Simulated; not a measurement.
# CH₄BBrO, SMILES COBBr: a polarisability from point charges

Computed with the DFT code, driven from Python.

Notebook, run cell by cell (the value of a cell's last expression is shown):

In [1]:
```python
import dft as az
from ase import Atoms
import numpy as np
```

In [2]:
```python
atoms = Atoms(["C", "O", "B", "Br", "H", "H", "H", "H"], positions=[
    (0.4087, 0.9429, 0.1519),
    (0.8528, -0.3306, 0.0767),
    (-0.318, -1.2532, 0.0037),
    (-0.9244, -1.8453, -1.7561),
    (-0.2209, 1.2444, -0.7905),
    (-0.2482, 1.1709, 1.058),
    (1.2491, 1.6868, 0.1924),
    (-0.7071, -1.673, 1.0081),
])
geometry = az.Crystal.molecule_from_ase(atoms)

model = geometry.calculation().basis(gaussian="def2-SVPD").functional("b3lyp").forces()
centre = np.mean([site.position_ang for site in geometry.cartesian_sites], axis=0)
field = 2 * 14.399645 * 4.0 / 40.0 ** 2
```

In [3]:
```python
def dipole(axis, sign):
    arm = 40.0 * np.eye(3)[axis]
    pair = [{"charge": sign * 4.0, "position_ang": (centre - arm).tolist()}, {"charge": -sign * 4.0, "position_ang": (centre + arm).tolist()}]
    deck = model.input().set(az.key.basis.gaussian.point_charges, pair)
    return np.array(az.Session.from_dict(deck).plan().execute().report["charge_distribution"]["dipole_moment_e_ang"])
```

In [4]:
```python
print(f"field {field:.4f} V/A")
alpha = np.array([(dipole(axis, 1) - dipole(axis, -1)) / (2 * field) * 14.399645 for axis in range(3)])
print("polarisability tensor (A^3)")
print(np.array2string(alpha, precision=3, suppress_small=True))
print(f"mean {np.trace(alpha) / 3:.3f} A^3 = {np.trace(alpha) / 3 / 0.14818471:.2f} bohr^3")
```
```text
field 0.0720 V/A
polarisability tensor (A^3)
[[7.275 0.974 0.798]
 [0.978 8.521 1.151]
 [0.799 1.151 8.884]]
mean 8.227 A^3 = 55.52 bohr^3
```

Notes:
- The geometry is a force-field or estimated start, not a minimum of this method, and the basis set is short of its limit. The field of two point charges is only nearly even.
- b3lyp holds the VWN-RPA fit, as in Gaussian; the form of ORCA and Turbomole is b3lyp5.
- Timing: 36 s on 1 thread of AMD EPYC 7B13 (Zen 3), on a shared host, peak memory 0.4 GiB.
